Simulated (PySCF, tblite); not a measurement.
# C₅H₁₃GeNO: geometry, infrared bands and NMR shifts

What infrared bands and NMR shifts should C₅H₁₃GeNO (`CC(=O)[C@](C)([GeH3])CN`) show?

Computed with tblite 0.8.0 and PySCF 2.14.0, with density-fitted response routines of our own, on a single molecule in the gas phase. Atoms are numbered from 0 throughout.

### Step 1. The starting structure

21 atoms, charge 0, multiplicity 1; geometry from: force field or distance geometry start.

Bonds of the start (Å): C0–C1 1.48, C1–O2 1.24, C1–C3 1.47, C3–C4 1.50, C3–Ge5 1.92, C3–C6 1.52, C6–N7 1.43, C0–H8 1.11, C0–H9 1.10, C0–H10 1.11, C4–H11 1.12, C4–H12 1.11, C4–H13 1.11, Ge5–H14 1.53, Ge5–H15 1.56, Ge5–H16 1.56, C6–H17 1.14, C6–H18 1.09, N7–H19 1.06, N7–H20 1.06.

### Step 2. Relaxing the molecule with GFN2-xTB

What the job is given:

```
{"job": {"kind": "relax", "xc": "GFN2-xTB", "basis": "xTB"}, "charge": 0, "multiplicity": 1}
C      2.478300    -0.491200     0.093200
C      1.106000    -0.846200    -0.323200
O      0.972000    -1.955500    -0.862400
C     -0.053800     0.035500    -0.102100
C      0.222500     1.314200    -0.828100
Ge    -0.405500     0.494300     1.728900
C     -1.238000    -0.728200    -0.663500
N     -2.486000    -0.038200    -0.541900
H      2.573900    -0.255000     1.170900
H      3.149000    -1.323700    -0.185000
H      2.793200     0.377700    -0.524800
H     -0.483900     2.130100    -0.532200
H      1.214700     1.675400    -0.484400
H      0.249700     1.206700    -1.936100
H      0.429800    -0.262000     2.766200
H     -1.906700     0.241800     2.049900
H     -0.164300     2.020600     1.907800
H     -1.333400    -1.631400     0.023400
H     -1.037500    -1.161400    -1.646100
H     -3.051100    -0.347400    -1.382700
H     -3.038100    -0.438900     0.271800
```

Launch:

```console
$ OMP_NUM_THREADS=1 python probes_run.py task.json out
```

This one command runs all jobs of the session in turn.

Log:

```text
step      E/eV     max force
  0    -712.52767    3.031
  1    -712.85135    2.999
  2    -712.93487    1.438
  3    -712.98428    0.638
  4    -713.02336    0.453
  5    -713.05313    0.491
  6    -713.07759    0.365
  7    -713.09416    0.281
  8    -713.11070    0.353
  9    -713.12938    0.405
 10    -713.14956    0.425
 11    -713.16741    0.309
 12    -713.18286    0.376
 13    -713.19721    0.410
 14    -713.21223    0.392
 15    -713.23008    0.448
 16    -713.24914    0.332
 17    -713.26457    0.238
 18    -713.27468    0.243
 19    -713.28204    0.209
 20    -713.28910    0.197
 21    -713.29656    0.244
 22    -713.30335    0.182
 23    -713.30839    0.156
 24    -713.31193    0.174
 25    -713.31520    0.154
 26    -713.31880    0.147
 27    -713.32229    0.150
 28    -713.32568    0.158
 29    -713.32965    0.179
 30    -713.33478    0.173
 31    -713.34079    0.194
 32    -713.34682    0.214
 33    -713.35225    0.173
 34    -713.35686    0.176
 35    -713.36103    0.160
 36    -713.36454    0.231
 37    -713.36899    0.224
 38    -713.37453    0.178
 39    -713.38000    0.165
 40    -713.38364    0.165
 41    -713.38766    0.215
 42    -713.39103    0.188
 43    -713.39519    0.268
 44    -713.39977    0.221
 45    -713.40546    0.191
 46    -713.40853    0.165
 47    -713.41588    0.216
 48    -713.42503    0.287
 49    -713.42994    0.518
 50    -713.43482    0.483
 51    -713.44255    0.176
 52    -713.44559    0.195
 53    -713.45044    0.211
 54    -713.45405    0.269
 55    -713.45856    0.247
 56    -713.46121    0.426
 57    -713.46498    0.177
 58    -713.46809    0.111
 59    -713.47188    0.086
 60    -713.47321    0.079
 61    -713.47461    0.105
 62    -713.47600    0.102
 63    -713.47767    0.106
 64    -713.47959    0.087
 65    -713.48129    0.082
 66    -713.48278    0.081
 67    -713.48444    0.091
 68    -713.48621    0.086
 69    -713.48737    0.079
 70    -713.48822    0.073
 71    -713.48891    0.061
 72    -713.49010    0.051
 73    -713.49083    0.074
 74    -713.49133    0.045
 75    -713.49156    0.047
 76    -713.49176    0.049
 77    -713.49195    0.046
 78    -713.49211    0.045
 79    -713.49226    0.032
 80    -713.49243    0.030
 81    -713.49266    0.033
 82    -713.49292    0.038
 83    -713.49315    0.041
 84    -713.49335    0.037
 85    -713.49354    0.035
 86    -713.49375    0.043
 87    -713.49397    0.046
 88    -713.49422    0.047
 89    -713.49453    0.042
 90    -713.49487    0.044
 91    -713.49520    0.045
 92    -713.49544    0.043
 93    -713.49562    0.029
 94    -713.49576    0.024
 95    -713.49588    0.020
 96    -713.49597    0.021
 97    -713.49604    0.023
 98    -713.49611    0.021
 99    -713.49618    0.018
100    -713.49626    0.024
101    -713.49636    0.025
102    -713.49647    0.023
103    -713.49660    0.025
104    -713.49674    0.029
105    -713.49689    0.032
106    -713.49705    0.028
107    -713.49719    0.035
108    -713.49732    0.027
109    -713.49743    0.027
110    -713.49754    0.026
111    -713.49766    0.028
112    -713.49777    0.020
113    -713.49784    0.021
114    -713.49791    0.021
115    -713.49801    0.031
116    -713.49818    0.044
117    -713.49843    0.049
118    -713.49872    0.038
119    -713.49902    0.041
120    -713.49935    0.042
121    -713.49975    0.056
122    -713.50020    0.049
123    -713.50060    0.036
124    -713.50093    0.043
125    -713.50129    0.060
126    -713.50181    0.066
127    -713.50273    0.066
128    -713.50419    0.087
129    -713.50538    0.098
130    -713.50754    0.163
131    -713.51140    0.253
132    -713.51469    0.253
133    -713.52685    0.175
134    -713.53760    0.270
135    -713.54503    0.260
136    -713.54330    0.477
137    -713.55649    0.204
138    -713.56038    0.166
139    -713.56642    0.136
140    -713.57422    0.241
141    -713.57892    0.235
142    -713.58261    0.126
143    -713.58721    0.146
144    -713.59391    0.209
145    -713.59966    0.229
146    -713.60816    0.166
147    -713.61210    0.127
148    -713.61441    0.120
149    -713.61642    0.102
150    -713.61847    0.098
151    -713.62135    0.115
152    -713.62351    0.149
153    -713.62623    0.140
154    -713.62810    0.129
155    -713.62974    0.109
156    -713.63183    0.119
157    -713.63444    0.153
158    -713.63719    0.127
159    -713.63934    0.092
160    -713.64091    0.099
161    -713.64206    0.091
162    -713.64305    0.069
163    -713.64371    0.050
164    -713.64413    0.044
165    -713.64452    0.045
166    -713.64496    0.057
167    -713.64533    0.045
168    -713.64556    0.023
169    -713.64571    0.021
170    -713.64585    0.029
171    -713.64600    0.025
172    -713.64613    0.020
173    -713.64622    0.018
174    -713.64629    0.020
175    -713.64636    0.020
176    -713.64644    0.016
177    -713.64651    0.019
178    -713.64657    0.021
179    -713.64662    0.015
180    -713.64664    0.010
```

Along the way: (not every step is listed)

| step | energy from step 0 (eV) | largest force (eV/Å) |
| --- | --- | --- |
| 0 | 0.0000 | 3.0313 |
| 1 | -0.3237 | 2.9994 |
| 2 | -0.4072 | 1.4377 |
| 3 | -0.4566 | 0.6382 |
| 4 | -0.4957 | 0.4535 |
| 5 | -0.5255 | 0.4914 |
| 6 | -0.5499 | 0.3646 |
| 7 | -0.5665 | 0.2805 |
| 8 | -0.5830 | 0.3532 |
| 24 | -0.7843 | 0.1737 |
| 40 | -0.8560 | 0.1646 |
| 56 | -0.9335 | 0.4263 |
| 72 | -0.9624 | 0.0515 |
| 88 | -0.9666 | 0.0471 |
| 104 | -0.9691 | 0.0287 |
| 120 | -0.9717 | 0.0418 |
| 136 | -1.0156 | 0.4771 |
| 152 | -1.0958 | 0.1490 |
| 168 | -1.1179 | 0.0228 |
| 175 | -1.1187 | 0.0203 |
| 176 | -1.1188 | 0.0155 |
| 177 | -1.1188 | 0.0191 |
| 178 | -1.1189 | 0.0207 |
| 179 | -1.1190 | 0.0147 |
| 180 | -1.1190 | 0.0102 |

Close pairs (by a distance rule), those that changed most:

| bond | before (Å) | after (Å) | change (Å) |
| --- | --- | --- | --- |
| C3–Ge5 | 1.920 | 2.025 | +0.105 |
| Ge5–H15 | 1.556 | 1.485 | -0.071 |
| Ge5–H16 | 1.556 | 1.496 | -0.059 |
| N7–H20 | 1.062 | 1.014 | -0.047 |
| C6–H17 | 1.139 | 1.092 | -0.047 |
| N7–H19 | 1.059 | 1.016 | -0.043 |
| C0–C1 | 1.477 | 1.507 | +0.030 |
| C4–H11 | 1.119 | 1.089 | -0.030 |

The final coordinates are the input of the step that follows.

### Step 3. Harmonic vibrations with GFN2-xTB

What the job is given:

```
{"job": {"kind": "ir", "xc": "GFN2-xTB", "basis": "xTB"}, "charge": 0, "multiplicity": 1}
C      2.499002    -0.488813    -0.055392
C      1.090002    -1.023241    -0.023423
O      0.864165    -2.196051     0.188584
C     -0.018146    -0.032977    -0.177150
C      0.346593     1.248327    -0.909802
Ge    -0.563566     0.346865     1.736141
C     -1.270462    -0.686824    -0.756054
N     -2.429688    -0.067879    -0.125684
H      2.606839     0.310569     0.675790
H      3.195785    -1.290020     0.177467
H      2.726063    -0.088923    -1.041202
H     -0.528538     1.893730    -0.975008
H      1.123135     1.801631    -0.385536
H      0.689713     1.037164    -1.923375
H      0.694026     0.591017     2.545696
H     -1.275412    -0.797271     2.360394
H     -1.347292     1.618475     1.826071
H     -1.256591    -1.742106    -0.475528
H     -1.280708    -0.618384    -1.853993
H     -2.613422     0.836354    -0.550374
H     -3.260418    -0.634702    -0.258094
```

Log:

```text
mode    cm-1     km/mol
  1      52.7      5.80
  2     108.4      0.32
  3     117.6      0.53
  4     169.1     21.00
  5     189.2      0.74
  6     225.0      7.10
  7     237.8      2.24
  8     253.3      3.73
  9     283.3      5.71
 10     311.9     13.49
 11     345.1     23.58
 12     370.3      2.36
 13     436.1     21.00
 14     489.4     16.41
 15     501.7     59.16
 16     547.6     44.28
 17     574.0      8.62
 18     612.3      4.06
 19     748.4    386.61
 20     808.4     24.85
 21     830.1    125.36
 22     884.3    128.42
 23     892.6     17.04
 24     932.1     19.29
 25     983.6     32.98
 26     990.0     12.53
 27    1018.6     86.95
 28    1072.2      6.56
 29    1087.6     24.40
 30    1099.3     67.77
 31    1143.1     77.72
 32    1214.7     50.41
 33    1253.9     78.89
 34    1278.9     17.50
 35    1349.5     13.97
 36    1363.2     31.62
 37    1409.8      4.28
 38    1451.0     11.42
 39    1463.2      7.56
 40    1475.4      2.15
 41    1501.0      3.08
 42    1505.4      2.96
 43    1550.9     43.54
 44    1716.4    307.96
 45    1899.8    295.74
 46    2021.6    372.33
 47    2124.4    363.50
 48    2865.2     99.33
 49    2981.5     11.71
 50    2988.9     48.96
 51    3005.6     33.95
 52    3011.2      9.41
 53    3021.8     22.17
 54    3027.4     11.64
 55    3051.2     14.62
 56    3376.1      4.19
 57    3406.3      3.32
```

Which atoms move in the most intense modes:

| cm⁻¹ | km/mol | atoms |
| --- | --- | --- |
| 748 | 386.6 | H16 37 %, H15 36 %, H14 21 % |
| 830 | 125.4 | H15 40 %, H14 27 %, H16 26 % |
| 884 | 128.4 | H14 50 %, H16 33 %, H15 16 % |
| 1716 | 308.0 | C1 62 %, O2 37 % |
| 1900 | 295.7 | H14 88 % |
| 2022 | 372.3 | H16 82 % |
| 2124 | 363.5 | H15 88 % |
| 2865 | 99.3 | H18 93 % |

### Step 4. Nuclear shieldings: PBE0/pcSseg-1

The job, as its differences from that of step 3:

```diff
@@ -1,2 +1,2 @@
-{"job": {"kind": "ir", "xc": "GFN2-xTB", "basis": "xTB"}, "charge": 0, "multiplicity": 1}
+{"job": {"kind": "nmr", "xc": "PBE0", "basis": "pcSseg-1"}, "charge": 0, "multiplicity": 1}
 C      2.499002    -0.488813    -0.055392
```

Method: GIAO PBE0/pcSseg-1 NMR shielding, non-relativistic, gas phase.

Log:

```text
coarse grid: 75752 points
cycle   1  E = -2404.2356524525  dE =  2.838e-01  |g| = 1.177e+00  |ddm| = 4.168e+00
cycle   2  E = -2403.8347689396  dE =  4.009e-01  |g| = 1.824e+00  |ddm| = 3.084e+00
cycle   3  E = -2404.3832596946  dE = -5.485e-01  |g| = 4.270e-01  |ddm| = 2.627e+00
cycle   4  E = -2404.4155651574  dE = -3.231e-02  |g| = 8.538e-02  |ddm| = 3.985e-01
cycle   5  E = -2404.4166304753  dE = -1.065e-03  |g| = 2.216e-02  |ddm| = 8.959e-02
cycle   6  E = -2404.4167396606  dE = -1.092e-04  |g| = 6.934e-03  |ddm| = 2.724e-02
cycle   7  E = -2404.4167497355  dE = -1.007e-05  |g| = 1.552e-03  |ddm| = 7.988e-03
cycle   8  E = -2404.4167502449  dE = -5.093e-07  |g| = 4.708e-04  |ddm| = 2.468e-03
final grid: 161120 points
cycle   9  E = -2404.4166860939  dE = -6.214e-08  |g| = 8.502e-04  |ddm| = 3.786e-03
cycle  10  E = -2404.4166856957  dE =  3.983e-07  |g| = 1.677e-03  |ddm| = 2.288e-03
cycle  11  E = -2404.4166862393  dE = -5.437e-07  |g| = 1.399e-04  |ddm| = 1.572e-03
cycle  12  E = -2404.4166862433  dE = -3.991e-09  |g| = 1.914e-05  |ddm| = 1.515e-04
cycle  13  E = -2404.4166862434  dE = -7.276e-11  |g| = 6.762e-06  |ddm| = 2.488e-05
converged SCF energy = -2404.4166862434

GIAO shielding tensors (ppm)
atom      isotropic    diamagn.    paramagn.     s11        s22        s33       span
  0 C      157.324     252.466     -95.143    141.064    145.109    185.797     44.733
  1 C      -26.828     248.372    -275.200   -111.855    -68.358     99.729    211.584
  2 O     -304.078     401.154    -705.232   -862.657   -394.303    344.726   1207.382
  3 C      127.767     255.192    -127.425     80.560    145.217    157.524     76.963
  4 C      166.195     246.046     -79.851    154.643    162.099    181.843     27.200
  5 Ge    1520.419    2755.741   -1235.322   1377.308   1515.728   1668.221    290.913
  6 C      139.266     245.619    -106.353    125.070    144.137    148.591     23.521
  7 N      216.315     316.852    -100.537    192.075    222.082    234.787     42.712
  8 H       29.147      31.231      -2.084     25.183     30.043     32.215      7.032
  9 H       29.695      28.625       1.069     26.053     27.561     35.470      9.417
 10 H       29.506      30.297      -0.791     24.911     29.995     33.612      8.701
 11 H       30.284      31.717      -1.433     25.611     29.846     35.396      9.785
 12 H       29.834      31.694      -1.859     26.288     28.285     34.930      8.641
 13 H       30.395      31.445      -1.051     26.589     27.009     37.587     10.998
 14 H       28.165      30.371      -2.206     21.430     24.118     38.949     17.519
 15 H       27.801      30.238      -2.436     20.887     23.249     39.268     18.381
 16 H       27.764      30.380      -2.617     21.209     23.656     38.427     17.218
 17 H       27.683      32.484      -4.801     23.239     26.978     32.832      9.592
 18 H       29.130      31.989      -2.859     24.503     28.222     34.664     10.161
 19 H       30.676      32.578      -1.901     23.801     29.729     38.498     14.697
 20 H       30.161      30.461      -0.301     22.993     26.222     41.267     18.274
```

It took 66 s on 1 thread of Intel Xeon Platinum 8259CL at 2.50GHz, shared host; peak memory 0.98 GiB.

Shifts follow as δ = σ(reference) − σ, with reference shieldings (ppm) from runs at the same level and on the same kind of geometry: 1H TMS 31.72, 13C TMS 186.9, 15N NH3 267.7, 17O H2O 336.1, 73Ge GeMe4 1331. The references are single molecules in the gas phase, so shifts against H2O, NH3, PH3, H3PO4 or CFCl3 are not on the usual liquid scales and can be off by tens of ppm. Atoms listed in one row are averaged.

| atoms | environment | σ (ppm) | δ (ppm) |
| --- | --- | --- | --- |
| C1 | ketone carbonyl carbon | -26.8 | 213.8 |
| C3 | fully substituted sp3 carbon bonded to Ge, α to a carbonyl | 127.8 | 59.2 |
| C6 | sp3 CH2 bonded to N | 139.3 | 47.7 |
| C0 | methyl carbon α to a carbonyl | 157.3 | 29.6 |
| C4 | methyl carbon | 166.2 | 20.7 |
| H17 | hydrogen on an sp3 CH2 bonded to N | 27.68 | 4.03 |
| H14, H15, H16 | hydrogen on a germanium bonded to C | 27.91 | 3.81 |
| H18 | hydrogen on an sp3 CH2 bonded to N | 29.13 | 2.59 |
| H8, H9, H10 | hydrogen on a methyl carbon α to a carbonyl | 29.45 | 2.27 |
| H11, H12, H13 | hydrogen on a methyl carbon | 30.17 | 1.55 |
| H19, H20 | hydrogen on an amine nitrogen | 30.42 | 1.30 |
| O2 | ketone oxygen | -304.1 | 640.2 |
| Ge5 | germanium bonded to C, 3 H | 1520 | -189 |
| N7 | amine nitrogen | 216.3 | 51.4 |

Charges from the same density, by scheme (e):

| atoms | Mulliken | IAO | Hirshfeld | ESP fit |
| --- | --- | --- | --- | --- |
| C0 | -0.24 | -0.47 | -0.13 | -0.48 |
| C1 | 0.30 | 0.38 | 0.16 | 0.48 |
| O2 | -0.38 | -0.44 | -0.24 | -0.51 |
| C3 | -0.91 | -0.23 | -0.06 | 0.23 |
| C4 | -0.11 | -0.41 | -0.12 | -0.54 |
| Ge5 | 0.37 | 0.50 | 0.28 | 0.23 |
| C6 | 0.10 | -0.15 | -0.04 | 0.09 |
| N7 | -0.46 | -0.55 | -0.19 | -0.79 |

Mayer bond orders: C0–C1 1.03, C1–O2 1.98, C1–C3 0.89, C3–C4 1.02, C3–Ge5 0.77, C3–C6 0.95, C6–N7 1.01.

### Step 5. Outcome

| quantity | value |
| --- | --- |
| strongest single infrared mode (GFN2-xTB) | 748 cm⁻¹, 387 km/mol |
| zero-point energy (GFN2-xTB) | 105.3 kcal/mol |
| 13C shifts against TMS (PBE0/pcSseg-1) | 213.8, 59.2, 47.7, 29.6, 20.7 ppm |
| 1H shifts against TMS (PBE0/pcSseg-1, means over atoms taken as alike) | 4.03, 3.81, 2.59, 2.27, 1.55, 1.30 ppm |
| 17O shifts against H2O (PBE0/pcSseg-1) | 640.2 ppm |
| 73Ge shifts against GeMe4 (PBE0/pcSseg-1) | -189 ppm |
| 15N shifts against NH3 (PBE0/pcSseg-1) | 51.4 ppm |

**Reading.** The optimisation took 180 steps and gained 1.119 eV; among the close pairs (by a distance rule), C3–Ge5 changed most, from 1.920 to 2.025 Å. No mode is imaginary among the 57: a minimum at this level. The strongest single mode, at 748 cm⁻¹, moves mainly H16 and H15. Unscaled tight-binding wavenumbers are off by several per cent, some by more. Its intensities can rank the bands wrongly. C1 (ketone carbonyl carbon) lies farthest downfield among carbon, at 213.8 ppm; the double bond to the heteroatom, with no lone-pair donor beside it, deshields it most. At PBE0/pcSseg-1: The widest tensor belongs to O2: span 1207 ppm, with a paramagnetic part of -705 ppm. Spin-orbit coupling is left out, which matters for shieldings and couplings at and beside the heavy atoms.
